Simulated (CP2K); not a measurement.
# PM6 run of BSiN2H5 (SMILES N[SiH]1BN1)

What is the vertical ionisation energy of BSiN2H5 at PM6? 

Program for the calculation: CP2K 2026.2.

2 further runs of the same task are left out: 2 set aside as unsound or not needed.

### 1 The structure to begin with

BSiN2H5 has 9 atoms, charge 0, and is taken as a singlet. As SMILES, `N[SiH]1BN1`. Geometry: relaxed at PBE0-D4/def2-TZVP. This is one conformer, not always the lowest.

Bond lengths: N1–Si2 1.702 Å, Si2–B3 1.914 Å, Si2–N4 1.755 Å, B3–N4 1.389 Å, N1–H5 1.006 Å, N1–H6 1.005 Å, Si2–H7 1.482 Å, B3–H8 1.190 Å, N4–H9 1.011 Å. Some angles: N1–Si2–B3 127.2°, N1–Si2–N4 121.8°, B3–Si2–N4 44.2°, Si2–B3–N4 61.8°, Si2–N4–B3 74.0°, N1–Si2–H7 105.5°, B3–Si2–H7 127.1°, N4–Si2–H7 113.4°, Si2–N1–H5 122.6°, Si2–N1–H6 123.2°.

### 2 A single-point energy at PM6

The input, run.inp:

```
&GLOBAL
    PROJECT run
    RUN_TYPE ENERGY
    PRINT_LEVEL MEDIUM
&END GLOBAL

&FORCE_EVAL
    METHOD QUICKSTEP
    &DFT
        &QS
            METHOD PM6
            EPS_DEFAULT 1.0E-10
            &SE
                &COULOMB
                    CUTOFF [angstrom] 50
                    RC_RANGE [angstrom] 0
                &END COULOMB
                &EXCHANGE
                    CUTOFF [angstrom] 50
                    RC_RANGE [angstrom] 0
                &END EXCHANGE
            &END SE
        &END QS
        # isolated system
        &POISSON
            PERIODIC NONE
            POISSON_SOLVER ANALYTIC
        &END POISSON
        # self-consistent field
        &SCF
            SCF_GUESS ATOMIC
            EPS_SCF 1.0E-07
            MAX_SCF 100
            &DIAGONALIZATION
                ALGORITHM STANDARD
            &END DIAGONALIZATION
            &MIXING
                METHOD DIRECT_P_MIXING
                ALPHA 0.4
            &END MIXING
        &END SCF
        # extra output
        &PRINT
            &MOMENTS
                PERIODIC F
                REFERENCE COM
                MAX_MOMENT 1
            &END MOMENTS
            &MO ON
                ENERGIES T
                OCCUPATION_NUMBERS T
                NDIGITS 6
                &EACH
                    QS_SCF 0
                &END EACH
                ADD_LAST NUMERIC
            &END MO
            &HIRSHFELD OFF
            &END HIRSHFELD
        &END PRINT
    &END DFT
    # atoms, cell and kinds
    &SUBSYS
        &CELL
            ABC 15 17.2 14.9
            PERIODIC NONE
        &END CELL
        &COORD
            N      6.922500    10.287650     7.812050
            Si     7.819200     8.875050     8.124350
            B      7.326400     7.073750     7.704050
            N      8.210800     7.727950     6.855450
            H      7.339000    11.202850     7.806750
            H      5.998500    10.276850     7.416550
            H      9.001500     9.320450     8.899050
            H      6.819000     5.997150     7.708250
            H      8.694300     7.487950     6.000950
        &END COORD
    &END SUBSYS
&END FORCE_EVAL
```

Started as:

```bash
$ OMP_NUM_THREADS=1 cp2k.psmp run.inp > run.out
```

Log:

```text
CP2K| version string:                                       CP2K version 2026.2
[...]
 GLOBAL| Method name                                                        CP2K
[...]
 GLOBAL| Run type                                                         ENERGY
[...]
                             - Atoms:                                          9
[...]
                             - Spherical basis functions:                     26
[...]
 Number of electrons:                                                         22
[...]
     1 P_Mix/Diag. 0.40E+00    0.0     0.78116104       -14.4744766852 -1.45E+01
[...]
    23 DIIS/Diag.  0.53E-07    0.0     0.00000010       -20.3872756333 -1.67E-13
  *** SCF run converged in    23 steps ***
  Core-core repulsion energy [eV]:                           1113.15852475938209
  Core Hamiltonian energy [eV]:                              -879.22296881071213
  Two-electron integral energy [eV]:                        -1577.40307799235393
  Electronic energy [eV]:                                   -1667.92450780688910
  Total energy [eV]:                                         -554.76598304750701
  Atomic reference energy [eV]:                               555.78444254715714
  Heat of formation [kcal/mol]:                                23.48623586734282
[...]
 SE_DIPOLE| Moment [Debye]          0.01908204      -1.98325830       1.57234379
 SE_DIPOLE| Derivative [a.u.]       0.00000000       0.00000000       0.00000000
 ENERGY| Total FORCE_EVAL ( QS ) energy [hartree]            -20.387275633313372
[...]
```

Wall time 0.24 s (1 thread of Arm Neoverse V2, shared host).

### 3 The doublet cation, same level

The input, mol.inp:

```
&global
  project_name mol
  run_type ENERGY
  print_level MEDIUM
&end global

&force_eval
  method QS
  &dft
    charge 1
    multiplicity 2
    lsd T
    &qs
      method PM6
      eps_default 1.0E-10
      &se
        &coulomb
          cutoff [angstrom] 50
          rc_range [angstrom] 0
        &end coulomb
        &exchange
          cutoff [angstrom] 50
          rc_range [angstrom] 0
        &end exchange
      &end se
    &end qs
    &poisson
      periodic NONE
      poisson_solver ANALYTIC
    &end poisson
    &scf
      scf_guess ATOMIC
      eps_scf 1.0E-07
      max_scf 100
      &diagonalization
        algorithm STANDARD
      &end diagonalization
      &mixing
        method DIRECT_P_MIXING
        alpha 0.4
      &end mixing
    &end scf
    &print
      &moments
        periodic F
        reference COM
        max_moment 1
      &end moments
      &mo ON
        energies T
        occupation_numbers T
        ndigits 6
        &each
          qs_scf 0
        &end each
        add_last NUMERIC
      &end mo
      &hirshfeld OFF
      &end hirshfeld
    &end print
  &end dft
  &subsys
    &cell
      abc 15 17.2 14.9
      periodic NONE
    &end cell
    &coord
      N      6.922500    10.287650     7.812050
      Si     7.819200     8.875050     8.124350
      B      7.326400     7.073750     7.704050
      N      8.210800     7.727950     6.855450
      H      7.339000    11.202850     7.806750
      H      5.998500    10.276850     7.416550
      H      9.001500     9.320450     8.899050
      H      6.819000     5.997150     7.708250
      H      8.694300     7.487950     6.000950
    &end coord
  &end subsys
&end force_eval
```

Started as:

```bash
$ OMP_NUM_THREADS=1 cp2k.psmp -i mol.inp > mol.out 2>&1
```

Log:

```text
CP2K| version string:                                       CP2K version 2026.2
[...]
 GLOBAL| Method name                                                        CP2K
[...]
 GLOBAL| Run type                                                         ENERGY
[...]
                             - Atoms:                                          9
[...]
                             - Spherical basis functions:                     26
[...]
 Number of electrons:                                                         11
[...]
     1 P_Mix/Diag. 0.40E+00    0.0     0.38682563       -14.1674860002 -1.42E+01
[...]
    25 DIIS/Diag.  0.98E-07    0.0     0.00000010       -20.0992438056 -5.76E-13
  *** SCF run converged in    25 steps ***
  Core-core repulsion energy [eV]:                           1113.15852475938209
  Core Hamiltonian energy [eV]:                              -861.13679312282795
  Two-electron integral energy [eV]:                        -1597.89994011269823
  Electronic energy [eV]:                                   -1660.08676317917730
  Total energy [eV]:                                         -546.92823841979509
  Atomic reference energy [eV]:                               555.78444254715714
  Heat of formation [kcal/mol]:                               204.22893506911427
[...]
 SE_DIPOLE| Moment [Debye]          0.57818716       0.72870622       0.17890861
 SE_DIPOLE| Derivative [a.u.]       0.00000000       0.00000000       0.00000000
 ENERGY| Total FORCE_EVAL ( QS ) energy [hartree]            -20.099243805567003
[...]
```

Run time: 0.24 s. Hardware: 1 thread of Arm Neoverse V2, shared host.

### 4 Results

Level: PM6.

| quantity | value |
| --- | --- |
| singlet BSiN2H5: total energy | -20.38728 Eh |
| singlet BSiN2H5: dipole moment | 2.53 D |
| singlet BSiN2H5: HOMO energy | -8.05 eV |
| singlet BSiN2H5: heat of formation | 23.5 kcal/mol |
| doublet cation: total energy | -20.09924 Eh |
| doublet cation: HOMO energy (highest over α and β) | -14.26 eV |
| doublet cation: heat of formation | 204.2 kcal/mol |
| vertical ionisation energy (to the doublet cation) | 7.838 eV |

The vertical ionisation energy comes to 7.84 eV (756 kJ/mol).
